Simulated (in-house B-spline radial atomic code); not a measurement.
# Lr in a hard spherical wall

Aim: energy and levels of Lr squeezed by an impenetrable sphere of shrinking radius. More than one configuration is followed.

Program: in-house B-spline radial atomic code version 1. Level of theory: non-relativistic LDA (Slater, VWN5), spherical fractional occupations, point nucleus, basis-set limit. These are calculated values, not measurements, unless marked.

**1. The atom as given**

| Property | Result |
| --- | --- |
| element | lawrencium (Z = 103) |
| charge | 0 |
| electrons | 103 |
| configuration | [Rn] 5f14 7s2 7p1 |
| Hamiltonian | non-relativistic |
| nucleus | point |

The outer shells:

[Rn] 5f14 7s2 7p1
```
[Rn] core
5f [↑↓][↑↓][↑↓][↑↓][↑↓][↑↓][↑↓]
7s [↑↓]
7p [↑ ][  ][  ]
```

The boxes only draw the filling; these runs are spin-restricted and spherical.

Input settings:

```ini
Z = 103
electrons = 103.0
configuration = [Rn] 5f14 7s2 7p1
hamiltonian = nr
method = lda,vwn
spin_polarised = False
```

The reference is known from an earlier run: -33551.487045 hartree in all. Up to eight levels, counted from the top:

```csv
orbital,occupation,energy (eV),<r> (bohr)
5s,2,-346.28,0.6327
5p,6,-281.55,0.6531
5d,10,-165.73,0.7070
6s,2,-48.377,1.437
6p,6,-30.425,1.613
5f,14,-26.327,0.9217
7s,2,-5.154,3.958
7p,1,-2.344,5.072
```

**2. Wall at 9.62 bohr, configuration [Rn] 5f14 7s2 7p1**

The settings differ from step 1 so:

```diff
@@ -6 +6,2 @@
 spin_polarised = False
+wall_radius = 9.62
```

Main fields of the result record, rounded:

```text
{
  "status": "converged",
  "scf [iteration, energy, orbital gradient]": [
    [1, -33548.0941873, 1.15],
    [2, -33546.9560131, 0.418],
    [3, -33551.1579641, 0.102],
    [4, -33551.4408802, 0.0319],
    [5, -33551.3761105, 0.0552],
    [6, -33551.477187, 0.00719],
    [7, -33551.4786664, 0.000357],
    [8, -33551.4786701, 2.19e-05],
    [9, -33551.4786701, 4.55e-06],
    [10, -33551.4786701, 1.07e-07]
  ],
  "energy [hartree]": {"total": -33551.4786701, "kinetic": 33543.2606502, "nuclear": -79636.0519613, "coulomb": 13054.678818, "xc": -513.366177051},
  "orbitals [hartree, bohr; first row names the columns]": [
    ["name", "occ", "eps", "<r>"],
    ["1s", 2.0, -4665.1135, 0.014675],
    ["2s", 2.0, -827.80138, 0.061155],
    ["2p", 6.0, -804.15444, 0.05149],
    ["3s", 2.0, -216.27411, 0.15095],
    ["3p", 6.0, -204.36701, 0.14271],
    ["3d", 10.0, -182.04201, 0.12306],
    ["4s", 2.0, -57.636344, 0.31588],
    ["4p", 6.0, -51.911998, 0.31346],
    ["4d", 10.0, -41.156124, 0.30587],
    ["5s", 2.0, -12.710407, 0.63271],
    ["5p", 6.0, -10.331475, 0.65313],
    ["4f", 14.0, -26.060988, 0.28593],
    ["5d", 10.0, -6.0753989, 0.70701],
    ["6s", 2.0, -1.7629746, 1.4369],
    ["6p", 6.0, -1.1034126, 1.6136],
    ["5f", 14.0, -0.95240292, 0.92179],
    ["7s", 2.0, -0.17884934, 3.9166],
    ["7p", 1.0, -0.071675236, 4.6673]
  ],
  "sum_r [bohr^k]": {"-1": 773.1656, "1": 62.63866, "2": 107.7655},
  "pressure [GPa]": 0.1805449,
  "energy_minus_base [hartree]": 0.0083753654
}
```

Wall time 0.05 s (1 thread, shared host).

energy_minus_base is the energy less that of the reference run. pressure is −dE/dV on the wall, from the slope of the orbitals there.

**3. Wall at 3.74 bohr, configuration [Rn] 5f14 7s2 7p1**

The settings differ from step 2 so:

```diff
@@ -6,2 +6,2 @@
 spin_polarised = False
-wall_radius = 9.62
+wall_radius = 3.74
```

Results of the run:

```text
{
  "status": "converged",
  "scf [iteration, energy, orbital gradient]": [
    [1, -33546.2957453, 1.15],
    [2, -33545.7923409, 0.398],
    [3, -33549.0211373, 0.0879],
    [4, -33549.2872597, 0.0321],
    [5, -33549.2211286, 0.0544],
    [6, -33549.3231021, 0.00702],
    [7, -33549.3248326, 0.000374],
    [8, -33549.3248372, 9.58e-06],
    [9, -33549.3248372, 1.01e-07]
  ],
  "energy [hartree]": {"total": -33549.3248372, "kinetic": 33550.8250685, "nuclear": -79692.4217076, "coulomb": 13106.3625045, "xc": -514.090702531},
  "orbitals [hartree, bohr; first row names the columns]": [
    ["name", "occ", "eps", "<r>"],
    ["1s", 2.0, -4664.5748, 0.014675],
    ["2s", 2.0, -827.27495, 0.061156],
    ["2p", 6.0, -803.6261, 0.051491],
    ["3s", 2.0, -215.75553, 0.15095],
    ["3p", 6.0, -203.84801, 0.14271],
    ["3d", 10.0, -181.52237, 0.12306],
    ["4s", 2.0, -57.119863, 0.31589],
    ["4p", 6.0, -51.395431, 0.31347],
    ["4d", 10.0, -40.639487, 0.30588],
    ["5s", 2.0, -12.201098, 0.63281],
    ["5p", 6.0, -9.8225332, 0.65328],
    ["4f", 14.0, -25.544706, 0.28594],
    ["5d", 10.0, -5.5678167, 0.70745],
    ["6s", 2.0, -1.3058385, 1.4537],
    ["6p", 6.0, -0.66049464, 1.6204],
    ["5f", 14.0, -0.45609821, 0.93108],
    ["7s", 2.0, 0.66107878, 2.3589],
    ["7p", 1.0, 1.0159536, 2.3409]
  ],
  "sum_r [bohr^k]": {"-1": 773.7128, "1": 57.40741, "2": 68.25994},
  "pressure [GPa]": 439.9083,
  "energy_minus_base [hartree]": 2.16220831
}
```

It took 0.04 s on 1 thread, shared host.

**4. Wall at 1.78 bohr, configuration [Rn] 5f14 7s2 7p1**

The settings differ from step 3 so:

```diff
@@ -6,2 +6,2 @@
 spin_polarised = False
-wall_radius = 3.74
+wall_radius = 1.78
```

Results of the run:

```text
{
  "status": "converged",
  "scf [iteration, energy, orbital gradient]": [
    [1, -33494.1450227, 1.14],
    [2, -33495.8170379, 0.157],
    [3, -33495.9847118, 0.0542],
    [4, -33496.0014917, 0.0172],
    [5, -33496.0032681, 0.00643],
    [6, -33496.0035059, 0.000177],
    [7, -33496.003506, 1.17e-05],
    [8, -33496.003506, 4.54e-06],
    [9, -33496.003506, 2.13e-08]
  ],
  "energy [hartree]": {"total": -33496.003506, "kinetic": 33720.818206, "nuclear": -80170.7545253, "coulomb": 13475.7887829, "xc": -521.855969637},
  "orbitals [hartree, bohr; first row names the columns]": [
    ["name", "occ", "eps", "<r>"],
    ["1s", 2.0, -4660.0433, 0.014675],
    ["2s", 2.0, -822.9511, 0.06116],
    ["2p", 6.0, -799.27165, 0.051495],
    ["3s", 2.0, -211.58646, 0.15098],
    ["3p", 6.0, -199.66587, 0.14275],
    ["3d", 10.0, -177.31784, 0.1231],
    ["4s", 2.0, -53.160459, 0.3164],
    ["4p", 6.0, -47.432622, 0.31405],
    ["4d", 10.0, -36.668573, 0.30662],
    ["5s", 2.0, -8.7515429, 0.64303],
    ["5p", 6.0, -6.4133385, 0.66636],
    ["4f", 14.0, -21.552373, 0.28703],
    ["5d", 10.0, -2.2564045, 0.72654],
    ["6s", 2.0, 2.3692954, 1.1136],
    ["6p", 6.0, 3.422736, 1.1223],
    ["5f", 14.0, 2.7654555, 0.86596],
    ["7s", 2.0, 12.446076, 1.0835],
    ["7p", 1.0, 13.642814, 1.0726]
  ],
  "sum_r [bohr^k]": {"-1": 778.3568, "1": 49.32541, "2": 40.37534},
  "pressure [GPa]": 96871.37,
  "energy_minus_base [hartree]": 55.4835395
}
```

Wall time 0.04 s (1 thread, shared host).

**5. Wall at 9.62 bohr, configuration [Rn] 5f14 7s1 7p1 7f1**

Input settings:

```ini
Z = 103
electrons = 103.0
configuration = [Rn] 5f14 7s1 7p1 7f1
hamiltonian = nr
method = lda,vwn
spin_polarised = False
wall_radius = 9.62
```

Results of the run:

```text
{
  "status": "converged",
  "scf [iteration, energy, orbital gradient]": [
    [1, -33547.5570263, 1.15],
    [2, -33546.4433941, 0.419],
    [3, -33550.6310047, 0.1],
    [4, -33550.9019929, 0.0306],
    [5, -33550.8443639, 0.0526],
    [6, -33550.9351842, 0.00707],
    [7, -33550.9366017, 0.000356],
    [8, -33550.9366054, 2.47e-05],
    [9, -33550.9366055, 4.4e-06],
    [10, -33550.9366055, 6.18e-08]
  ],
  "energy [hartree]": {"total": -33550.9366055, "kinetic": 33543.4116309, "nuclear": -79631.0706469, "coulomb": 13050.041496, "xc": -513.319085484},
  "orbitals [hartree, bohr; first row names the columns]": [
    ["name", "occ", "eps", "<r>"],
    ["1s", 2.0, -4665.1607, 0.014675],
    ["2s", 2.0, -827.84749, 0.061155],
    ["2p", 6.0, -804.20071, 0.05149],
    ["3s", 2.0, -216.31956, 0.15095],
    ["3p", 6.0, -204.41248, 0.14271],
    ["3d", 10.0, -182.08753, 0.12306],
    ["4s", 2.0, -57.681945, 0.31588],
    ["4p", 6.0, -51.957602, 0.31346],
    ["4d", 10.0, -41.201722, 0.30587],
    ["5s", 2.0, -12.756035, 0.63272],
    ["5p", 6.0, -10.377128, 0.65313],
    ["4f", 14.0, -26.106501, 0.28593],
    ["5d", 10.0, -6.1210861, 0.70701],
    ["6s", 2.0, -1.8071638, 1.436],
    ["6p", 6.0, -1.1467471, 1.6113],
    ["5f", 14.0, -0.99785282, 0.92139],
    ["7s", 1.0, -0.20531185, 3.8432],
    ["7p", 1.0, -0.093291247, 4.5987],
    ["7f", 1.0, 0.33620462, 5.3278]
  ],
  "sum_r [bohr^k]": {"-1": 773.1172, "1": 63.88675, "2": 122.6798},
  "pressure [GPa]": 1.992783,
  "energy_minus_base [hartree]": 0.550440035
}
```

Run time: 0.05 s. Hardware: 1 thread, shared host.

**6. Wall at 3.74 bohr, configuration [Rn] 5f14 7s1 7p1 7f1**

The settings differ from step 5 so:

```diff
@@ -6,2 +6,2 @@
 spin_polarised = False
-wall_radius = 9.62
+wall_radius = 3.74
```

Results of the run:

```text
{
  "status": "converged",
  "scf [iteration, energy, orbital gradient]": [
    [1, -33543.9429569, 1.15],
    [2, -33543.5729509, 0.393],
    [3, -33546.6015837, 0.0868],
    [4, -33546.8658654, 0.0329],
    [5, -33546.7960156, 0.0553],
    [6, -33546.9027912, 0.00713],
    [7, -33546.9045938, 0.000369],
    [8, -33546.9045983, 1.07e-05],
    [9, -33546.9045983, 1.86e-07]
  ],
  "energy [hartree]": {"total": -33546.9045983, "kinetic": 33552.3680667, "nuclear": -79696.115808, "coulomb": 13111.0028673, "xc": -514.159724284},
  "orbitals [hartree, bohr; first row names the columns]": [
    ["name", "occ", "eps", "<r>"],
    ["1s", 2.0, -4664.5326, 0.014675],
    ["2s", 2.0, -827.22424, 0.061155],
    ["2p", 6.0, -803.57679, 0.05149],
    ["3s", 2.0, -215.70044, 0.15095],
    ["3p", 6.0, -203.79298, 0.14271],
    ["3d", 10.0, -181.4673, 0.12306],
    ["4s", 2.0, -57.069653, 0.3159],
    ["4p", 6.0, -51.345211, 0.31348],
    ["4d", 10.0, -40.589067, 0.30589],
    ["5s", 2.0, -12.158113, 0.63295],
    ["5p", 6.0, -9.7800833, 0.65345],
    ["4f", 14.0, -25.493067, 0.28597],
    ["5d", 10.0, -5.5265873, 0.70775],
    ["6s", 2.0, -1.277906, 1.4575],
    ["6p", 6.0, -0.63573201, 1.6258],
    ["5f", 14.0, -0.41900529, 0.93385],
    ["7s", 1.0, 0.67445421, 2.3615],
    ["7p", 1.0, 1.0294548, 2.3423],
    ["7f", 1.0, 3.0941075, 2.1417]
  ],
  "sum_r [bohr^k]": {"-1": 773.7487, "1": 57.2778, "2": 67.82915},
  "pressure [GPa]": 617.3644,
  "energy_minus_base [hartree]": 4.58244717
}
```

It took 0.05 s on 1 thread, shared host.

**7. Wall at 1.78 bohr, configuration [Rn] 5f14 7s1 7p1 7f1**

The settings differ from step 6 so:

```diff
@@ -6,2 +6,2 @@
 spin_polarised = False
-wall_radius = 3.74
+wall_radius = 1.78
```

Results of the run:

```text
{
  "status": "converged",
  "scf [iteration, energy, orbital gradient]": [
    [1, -33487.470533, 1.15],
    [2, -33489.1408475, 0.149],
    [3, -33489.3198954, 0.0547],
    [4, -33489.3366418, 0.0169],
    [5, -33489.3384147, 0.00647],
    [6, -33489.3386519, 0.00018],
    [7, -33489.338652, 1.17e-05],
    [8, -33489.338652, 5.06e-06],
    [9, -33489.338652, 2.06e-08]
  ],
  "energy [hartree]": {"total": -33489.338652, "kinetic": 33720.2534086, "nuclear": -80169.2588879, "coulomb": 13481.5972347, "xc": -521.930407408},
  "orbitals [hartree, bohr; first row names the columns]": [
    ["name", "occ", "eps", "<r>"],
    ["1s", 2.0, -4660.015, 0.014675],
    ["2s", 2.0, -822.8717, 0.061158],
    ["2p", 6.0, -799.20031, 0.051494],
    ["3s", 2.0, -211.48635, 0.15099],
    ["3p", 6.0, -199.56555, 0.14276],
    ["3d", 10.0, -177.21588, 0.1231],
    ["4s", 2.0, -53.092465, 0.31644],
    ["4p", 6.0, -47.364553, 0.3141],
    ["4d", 10.0, -36.599292, 0.30669],
    ["5s", 2.0, -8.7181752, 0.64345],
    ["5p", 6.0, -6.3815289, 0.66688],
    ["4f", 14.0, -21.476089, 0.28716],
    ["5d", 10.0, -2.2280284, 0.72734],
    ["6s", 2.0, 2.3829302, 1.1138],
    ["6p", 6.0, 3.4365481, 1.1224],
    ["5f", 14.0, 2.7874254, 0.8673],
    ["7s", 1.0, 12.463413, 1.0834],
    ["7p", 1.0, 13.660574, 1.0726],
    ["7f", 1.0, 19.13047, 1.0088]
  ],
  "sum_r [bohr^k]": {"-1": 778.3423, "1": 49.28561, "2": 40.30211},
  "pressure [GPa]": 99404.32,
  "energy_minus_base [hartree]": 62.1483935
}
```

Wall time 0.04 s (1 thread, shared host).

**8. Wall at 9.62 bohr, configuration [Xe] 4f14 5d9 5f14 6s2 6p6 6f1 7s2 7p1**

Input settings:

```ini
Z = 103
electrons = 103.0
configuration = [Xe] 4f14 5d9 5f14 6s2 6p6 6f1 7s2 7p1
hamiltonian = nr
method = lda,vwn
spin_polarised = False
wall_radius = 9.62
```

Results of the run:

```text
{
  "status": "converged",
  "scf [iteration, energy, orbital gradient]": [
    [1, -33540.3285933, 1.15],
    [2, -33538.6233464, 0.529],
    [3, -33544.8668171, 0.0824],
    [4, -33545.0262067, 0.0217],
    [5, -33545.0158179, 0.0258],
    [6, -33545.0358562, 0.00534],
    [7, -33545.0365862, 0.000308],
    [8, -33545.0365884, 9.79e-06],
    [9, -33545.0365884, 1.98e-06],
    [10, -33545.0365884, 4.38e-08]
  ],
  "energy [hartree]": {"total": -33545.0365884, "kinetic": 33536.9876139, "nuclear": -79570.6343025, "coulomb": 13001.050461, "xc": -512.440360853},
  "orbitals [hartree, bohr; first row names the columns]": [
    ["name", "occ", "eps", "<r>"],
    ["1s", 2.0, -4665.755, 0.014675],
    ["2s", 2.0, -828.43424, 0.061154],
    ["2p", 6.0, -804.79263, 0.051489],
    ["3s", 2.0, -216.86657, 0.15094],
    ["3p", 6.0, -204.96118, 0.14271],
    ["3d", 10.0, -182.64287, 0.12305],
    ["4s", 2.0, -58.215475, 0.31584],
    ["4p", 6.0, -52.491541, 0.31342],
    ["4d", 10.0, -41.736911, 0.3058],
    ["5s", 2.0, -13.232054, 0.63128],
    ["5p", 6.0, -10.847345, 0.65121],
    ["4f", 14.0, -26.640158, 0.28585],
    ["5d", 9.0, -6.5758975, 0.70316],
    ["5f", 14.0, -1.3962963, 0.89257],
    ["6s", 2.0, -2.0730527, 1.4024],
    ["6p", 6.0, -1.3823752, 1.5554],
    ["6f", 1.0, 0.10280769, 5.5143],
    ["7s", 2.0, -0.26241792, 3.5516],
    ["7p", 1.0, -0.13052714, 4.2563]
  ],
  "sum_r [bohr^k]": {"-1": 772.5304, "1": 65.42633, "2": 127.4377},
  "pressure [GPa]": 0.5495934,
  "energy_minus_base [hartree]": 6.45045712
}
```

It took 0.05 s on 1 thread, shared host.

**9. Wall at 3.74 bohr, configuration [Xe] 4f14 5d9 5f14 6s2 6p6 6f1 7s2 7p1**

The settings differ from step 8 so:

```diff
@@ -6,2 +6,2 @@
 spin_polarised = False
-wall_radius = 9.62
+wall_radius = 3.74
```

Results of the run:

```text
{
  "status": "converged",
  "scf [iteration, energy, orbital gradient]": [
    [1, -33538.570421, 1.15],
    [2, -33537.5018766, 0.494],
    [3, -33542.2383607, 0.0721],
    [4, -33542.3940256, 0.0233],
    [5, -33542.3827741, 0.0268],
    [6, -33542.4040264, 0.00522],
    [7, -33542.4048671, 0.00037],
    [8, -33542.4048713, 8.05e-06],
    [9, -33542.4048713, 6.97e-07]
  ],
  "energy [hartree]": {"total": -33542.4048713, "kinetic": 33545.3598446, "nuclear": -79642.2406894, "coulomb": 13067.8375629, "xc": -513.361589362},
  "orbitals [hartree, bohr; first row names the columns]": [
    ["name", "occ", "eps", "<r>"],
    ["1s", 2.0, -4665.0665, 0.014675],
    ["2s", 2.0, -827.75392, 0.061155],
    ["2p", 6.0, -804.11112, 0.05149],
    ["3s", 2.0, -216.19179, 0.15094],
    ["3p", 6.0, -204.28604, 0.14271],
    ["3d", 10.0, -181.9671, 0.12305],
    ["4s", 2.0, -57.544903, 0.31586],
    ["4p", 6.0, -51.820883, 0.31343],
    ["4d", 10.0, -41.066091, 0.30582],
    ["5s", 2.0, -12.572496, 0.63147],
    ["5p", 6.0, -10.188545, 0.65148],
    ["4f", 14.0, -25.969123, 0.28588],
    ["5d", 9.0, -5.9193666, 0.7038],
    ["5f", 14.0, -0.75251786, 0.90177],
    ["6s", 2.0, -1.4761712, 1.423],
    ["6p", 6.0, -0.80416166, 1.5785],
    ["6f", 1.0, 1.1471119, 2.3465],
    ["7s", 2.0, 0.59080105, 2.3567],
    ["7p", 1.0, 0.93945723, 2.3495]
  ],
  "sum_r [bohr^k]": {"-1": 773.2256, "1": 58.27897, "2": 71.38007},
  "pressure [GPa]": 504.2639,
  "energy_minus_base [hartree]": 9.0821742
}
```

Wall time 0.05 s (1 thread, shared host).

**10. Wall at 1.78 bohr, configuration [Xe] 4f14 5d9 5f14 6s2 6p6 6f1 7s2 7p1**

The settings differ from step 9 so:

```diff
@@ -6,2 +6,2 @@
 spin_polarised = False
-wall_radius = 3.74
+wall_radius = 1.78
```

Results of the run:

```text
{
  "status": "converged",
  "scf [iteration, energy, orbital gradient]": [
    [1, -33483.3443727, 1.14],
    [2, -33484.8830166, 0.174],
    [3, -33485.0282963, 0.0512],
    [4, -33485.0433196, 0.0167],
    [5, -33485.044951, 0.00607],
    [6, -33485.0451609, 0.000176],
    [7, -33485.045161, 1.34e-05],
    [8, -33485.045161, 3.9e-06],
    [9, -33485.045161, 1.25e-08]
  ],
  "energy [hartree]": {"total": -33485.045161, "kinetic": 33724.2511303, "nuclear": -80146.906109, "coulomb": 13459.1128732, "xc": -521.503055485},
  "orbitals [hartree, bohr; first row names the columns]": [
    ["name", "occ", "eps", "<r>"],
    ["1s", 2.0, -4660.276, 0.014675],
    ["2s", 2.0, -823.16101, 0.061158],
    ["2p", 6.0, -799.48921, 0.051494],
    ["3s", 2.0, -211.75562, 0.15098],
    ["3p", 6.0, -199.83606, 0.14275],
    ["3d", 10.0, -177.49254, 0.1231],
    ["4s", 2.0, -53.342916, 0.31641],
    ["4p", 6.0, -47.615265, 0.31406],
    ["4d", 10.0, -36.851319, 0.30663],
    ["5s", 2.0, -8.9207945, 0.64212],
    ["5p", 6.0, -6.5787764, 0.66509],
    ["4f", 14.0, -21.72905, 0.28707],
    ["5d", 9.0, -2.4112193, 0.72408],
    ["5f", 14.0, 2.6374469, 0.86072],
    ["6s", 2.0, 2.293401, 1.1119],
    ["6p", 6.0, 3.348372, 1.121],
    ["6f", 1.0, 8.5806756, 1.0573],
    ["7s", 2.0, 12.358002, 1.0841],
    ["7p", 1.0, 13.553193, 1.0732]
  ],
  "sum_r [bohr^k]": {"-1": 778.1253, "1": 49.54272, "2": 40.86923},
  "pressure [GPa]": 102843.1,
  "energy_minus_base [hartree]": 66.4418845
}
```

It took 0.04 s on 1 thread, shared host.

**11. Results**

| configuration | radius (bohr) | energy above the free system (eV) | pressure (GPa) | highest level (eV) |
| --- | --- | --- | --- | --- |
| [Rn] 5f14 7s2 7p1 | 9.62 | 0.228 | 0.181 | -1.950 (7p) |
| [Rn] 5f14 7s2 7p1 | 3.74 | 58.837 | 440 | 27.646 (7p) |
| [Rn] 5f14 7s2 7p1 | 1.78 | 1509.78 | 96871 | 371.24 (7p) |
| [Rn] 5f14 7s1 7p1 7f1 | 9.62 | 14.978 | 1.99 | 9.149 (7f) |
| [Rn] 5f14 7s1 7p1 7f1 | 3.74 | 124.69 | 617 | 84.195 (7f) |
| [Rn] 5f14 7s1 7p1 7f1 | 1.78 | 1691.14 | 99404 | 520.57 (7f) |
| [Xe] 4f14 5d9 5f14 6s2 6p6 6f1 7s2 7p1 | 9.62 | 175.53 | 0.55 | 2.798 (6f) |
| [Xe] 4f14 5d9 5f14 6s2 6p6 6f1 7s2 7p1 | 3.74 | 247.14 | 504 | 31.215 (6f) |
| [Xe] 4f14 5d9 5f14 6s2 6p6 6f1 7s2 7p1 | 1.78 | 1807.98 | 102843 | 368.80 (7p) |

What this shows: For [Rn] 5f14 7s2 7p1 the energy above the free reference is 0.228 eV at 9.62 bohr and 1509.78 eV at 1.78 bohr, where the electrons press on it with 96871 GPa. Its highest level passes zero between 9.62 and 3.74 bohr; in smaller spheres the level is positive, pushed up by confinement, and the wall keeps the electron in. Of [Rn] 5f14 7s2 7p1 and [Rn] 5f14 7s1 7p1 7f1, the first stays lower at every radius that both share. At 1.78 bohr the lowest of all 3 is [Rn] 5f14 7s2 7p1. A hard wall is a crude model of an atom's surroundings.
